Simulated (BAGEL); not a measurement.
# SiPH5O2 (SMILES O[SiH2]OP): a chain of runs

We compute a single-point energy (HF/cc-pVDZ), then a single-point energy (NEVPT2(2,2)/cc-pVDZ) of SiPH5O2. 

Program for the calculation: BAGEL 1.2.2.

### Step 1. The molecule

SiPH5O2 has 9 atoms, charge 0, and is taken as a singlet. SMILES: `O[SiH2]OP`. The P4–H9 distance was set to 3.986 Å, away from the relaxed value. At this shape a bond of the SMILES string is far longer than usual.

Bond lengths: O1–Si2 1.637 Å, Si2–O3 1.648 Å, O3–P4 1.646 Å, O1–H5 0.958 Å, Si2–H6 1.486 Å, Si2–H7 1.473 Å, P4–H8 1.424 Å. Angles: O1–Si2–O3 112.6°, Si2–O3–P4 125.8°, O1–Si2–H6 109.8°, O1–Si2–H7 106.9°, O3–Si2–H6 108.4°, O3–Si2–H7 105.8°, Si2–O1–H5 118.2°, O3–P4–H8 98.7°, H6–Si2–H7 113.3°.

### Step 2. The energy at HF/cc-pVDZ (density fitting with svp-jkfit) (run 1)

File calc.json:

```json
{ "bagel": [

{
  "title": "molecule",
  "basis": "cc-pvdz.json",
  "df_basis": "svp-jkfit",
  "angstrom": true,
  "geometry": [
    { "atom": "O", "xyz": [    0.897720,    3.213186,   -0.730315 ] },
    { "atom": "Si", "xyz": [    2.023320,    2.630886,    0.306185 ] },
    { "atom": "O", "xyz": [    1.508020,    1.290786,    1.114385 ] },
    { "atom": "P", "xyz": [    0.263420,    1.233986,    2.190185 ] },
    { "atom": "H", "xyz": [    0.206920,    3.775786,   -0.378015 ] },
    { "atom": "H", "xyz": [    2.376220,    3.674186,    1.303885 ] },
    { "atom": "H", "xyz": [    3.170120,    2.192386,   -0.508515 ] },
    { "atom": "H", "xyz": [    0.899720,    0.477986,    3.215185 ] },
    { "atom": "H", "xyz": [   -1.612000,   -1.984300,    0.770600 ] }
  ]
},
{
  "title": "hf"
},
{
  "title": "print",
  "file": "orbitals.molden",
  "orbitals": true
}

]}
```

The basis set cc-pVDZ is read from a file made from the Basis Set Exchange's data (not shown).

Run with:

```
BAGEL_NUM_THREADS=1 BAGEL calc.json > calc.out
```

Standard output:

```text
* using 1 threads per process

  ===============================================================
  ===============================================================

  *** Geometry ***

  { "atom" : "O", "xyz" : [      1.696445,      6.072042,     -1.380095 ] },
  { "atom" : "Si", "xyz" : [      3.823521,      4.971654,      0.578606 ] },
  { "atom" : "O", "xyz" : [      2.849745,      2.439232,      2.105882 ] },
  { "atom" : "P", "xyz" : [      0.497792,      2.331896,      4.138850 ] },
  { "atom" : "H", "xyz" : [      0.391022,      7.135201,     -0.714345 ] },
  { "atom" : "H", "xyz" : [      4.490405,      6.943205,      2.463986 ] },
  { "atom" : "H", "xyz" : [      5.990659,      4.143009,     -0.960954 ] },
  { "atom" : "H", "xyz" : [      1.700224,      0.903263,      6.075819 ] },
  { "atom" : "H", "xyz" : [     -3.046239,     -3.749784,      1.456223 ] },

  Number of auxiliary basis functions:      500

  Since a DF basis is specified, we compute 2- and 3-index integrals:
    o Being stored without compression. Storage requirement is 0.032 GB

  Number of basis functions:       89
  Number of electrons      :       50

    * METHOD: MOLECULE                             0.25

  *** RHF ***

  === Nuclear Repulsion ===
   227.4334338559

      * DIIS with orbital gradients will be used.

  === RHF iteration (cc-pvdz.json) ===
      0       -781.72221662          0.01929988           0.09
      1       -781.68695262          0.01833120           0.09
      2       -782.07520904          0.00604342           0.09
      3       -782.14185740          0.00128387           0.09
      4       -782.14422878          0.00041286           0.09
      5       -782.14446135          0.00018056           0.09
      6       -782.14451665          0.00006923           0.09
      7       -782.14452977          0.00003731           0.09
      8       -782.14453434          0.00001089           0.09
      9       -782.14453474          0.00000452           0.08
     10       -782.14453478          0.00000162           0.09
     11       -782.14453478          0.00000077           0.09
     12       -782.14453478          0.00000025           0.08
     13       -782.14453478          0.00000013           0.09
     14       -782.14453478          0.00000005           0.09
     15       -782.14453478          0.00000002           0.09
     16       -782.14453478          0.00000001           0.09
    * SCF iteration converged.

    * Permanent dipole moment:
           (   -0.896432,    -2.081455,    -1.142599) a.u.

    * METHOD: HF                                   1.66

    * METHOD: PRINT                                0.01

  ===============================================================
```

It took 2 s on 1 thread of Arm Neoverse V2, shared host; peak memory 0.15 GiB.

### Step 3. A single-point energy at NEVPT2(2,2)/cc-pVDZ (density fitting with svp-jkfit) (run 2)

File input.json:

```json
{ "bagel": [

{
  "title": "molecule",
  "basis": "cc-pvdz.json",
  "df_basis": "svp-jkfit",
  "angstrom": true,
  "geometry": [
    { "atom": "O", "xyz": [       0.897720,       3.213186,      -0.730315 ] },
    { "atom": "Si", "xyz": [       2.023320,       2.630886,       0.306185 ] },
    { "atom": "O", "xyz": [       1.508020,       1.290786,       1.114385 ] },
    { "atom": "P", "xyz": [       0.263420,       1.233986,       2.190185 ] },
    { "atom": "H", "xyz": [       0.206920,       3.775786,      -0.378015 ] },
    { "atom": "H", "xyz": [       2.376220,       3.674186,       1.303885 ] },
    { "atom": "H", "xyz": [       3.170120,       2.192386,      -0.508515 ] },
    { "atom": "H", "xyz": [       0.899720,       0.477986,       3.215185 ] },
    { "atom": "H", "xyz": [      -1.612000,      -1.984300,       0.770600 ] }
  ]
},

{
  "title": "hf"
},

{
  "title": "nevpt2",
  "nstate": 1,
  "nact": 2,
  "nclosed": 24,
  "active": [25, 26],
  "maxiter": 200,
  "natocc": true,
  "ncore": 12
},

{
  "title": "print",
  "file": "orbitals.molden",
  "orbitals": true
}

]}
```

The basis set cc-pVDZ is read from a file made from the Basis Set Exchange's data (not shown).

Run with:

```
BAGEL_NUM_THREADS=1 BAGEL input.json > input.out
```

Standard output:

```text
* using 1 threads per process

  ===============================================================
  ===============================================================

  *** Geometry ***

  { "atom" : "O", "xyz" : [      1.696445,      6.072042,     -1.380095 ] },
  { "atom" : "Si", "xyz" : [      3.823521,      4.971654,      0.578606 ] },
  { "atom" : "O", "xyz" : [      2.849745,      2.439232,      2.105882 ] },
  { "atom" : "P", "xyz" : [      0.497792,      2.331896,      4.138850 ] },
  { "atom" : "H", "xyz" : [      0.391022,      7.135201,     -0.714345 ] },
  { "atom" : "H", "xyz" : [      4.490405,      6.943205,      2.463986 ] },
  { "atom" : "H", "xyz" : [      5.990659,      4.143009,     -0.960954 ] },
  { "atom" : "H", "xyz" : [      1.700224,      0.903263,      6.075819 ] },
  { "atom" : "H", "xyz" : [     -3.046239,     -3.749784,      1.456223 ] },

  Number of auxiliary basis functions:      500

  Since a DF basis is specified, we compute 2- and 3-index integrals:
    o Being stored without compression. Storage requirement is 0.032 GB

  Number of basis functions:       89
  Number of electrons      :       50

    * METHOD: MOLECULE                             0.25

  *** RHF ***

  === Nuclear Repulsion ===
   227.4334338559

      * DIIS with orbital gradients will be used.

  === RHF iteration (cc-pvdz.json) ===
      0       -781.72221662          0.01929988           0.09
      1       -781.68695262          0.01833120           0.09
      2       -782.07520904          0.00604342           0.09
      3       -782.14185740          0.00128387           0.09
      4       -782.14422878          0.00041286           0.09
      5       -782.14446135          0.00018056           0.09
      6       -782.14451665          0.00006923           0.09
      7       -782.14452977          0.00003731           0.09
      8       -782.14453434          0.00001089           0.09
      9       -782.14453474          0.00000452           0.09
     10       -782.14453478          0.00000162           0.09
     11       -782.14453478          0.00000077           0.09
     12       -782.14453478          0.00000025           0.09
     13       -782.14453478          0.00000013           0.09
     14       -782.14453478          0.00000005           0.09
     15       -782.14453478          0.00000002           0.09
     16       -782.14453478          0.00000001           0.09
    * SCF iteration converged.

    * Permanent dipole moment:
           (   -0.896432,    -2.081455,    -1.142599) a.u.

    * METHOD: HF                                   1.70

    * freezing 12 orbitals
  ---------------------------
      CASSCF calculation
  ---------------------------

    ==== Active orbitals : =====
         Orbital 25
         Orbital 26
    ============================

    * nstate   :      1
    * nclosed  :     24
    * nact     :      2
    * nvirt    :     63
  === CASSCF iteration (cc-pvdz.json) ===

    * Using the second-order algorithm

      0  0      -782.26674754     6.29e-03      0.03

      1  0      -782.28788506     2.80e-04      0.51

      2  0      -782.28792467     3.75e-05      0.55

      3  0      -782.28792538     7.71e-06      0.54

      4  0      -782.28792541     1.59e-06      0.54

      5  0      -782.28792541     3.28e-07      0.54

      6  0      -782.28792541     6.78e-08      0.47

      7  0      -782.28792541     1.40e-08      0.45

      8  0      -782.28792541     2.89e-09      0.38

    * Second-order optimization converged. *

     guess   0:   closed 1.                   open ..

  === FCI iteration ===

      0  0      -782.12057301     9.57e-02      0.00
      1  0      -782.28396616     1.89e-02      0.00
      2  0 *    -782.28792541     5.16e-16      0.00

     * ci vector, state   0, <S^2> = 0.0000
       2.     0.7488483700
       .2    -0.6627413664

  === DF-NEVPT2 calculation ===

    * 3-index integral transformation done
    * assembly done

      NEVPT2 correlation energy:   -0.5711696404      0.18

          (+0)     -0.5245547926
          (+0)'    -0.0082711359
          (+1)     -0.0136298521
          (+1)'    -0.0000000000
          (+2)     -0.0000225406
          (-1)     -0.0246574510
          (-1)'     0.0000000000
          (-2)     -0.0000338682

      NEVPT2 total energy:       -782.8590950521

    * METHOD: NEVPT2                               4.54

    * METHOD: PRINT                                0.01

  ===============================================================
```

Wall time 6.9 s (1 thread of Arm Neoverse V2, shared host); peak memory 0.15 GiB.

### Step 4. Outcome

| quantity | value |
| --- | --- |
| run 1, HF/cc-pVDZ: total energy | -782.14453 Eh |
| run 1, HF/cc-pVDZ: dipole moment | 6.45 D |
| run 1, HF/cc-pVDZ: HOMO energy | -6.65 eV |
| run 1, HF/cc-pVDZ: LUMO energy | -2.21 eV |
| run 1, HF/cc-pVDZ: HOMO–LUMO gap | 4.44 eV |
| run 2, NEVPT2(2,2)/cc-pVDZ: total energy | -782.85910 Eh |

One bond (run 1, HF/cc-pVDZ) is far stretched, which a spin-restricted single reference describes badly; a broken-symmetry solution may lie lower.
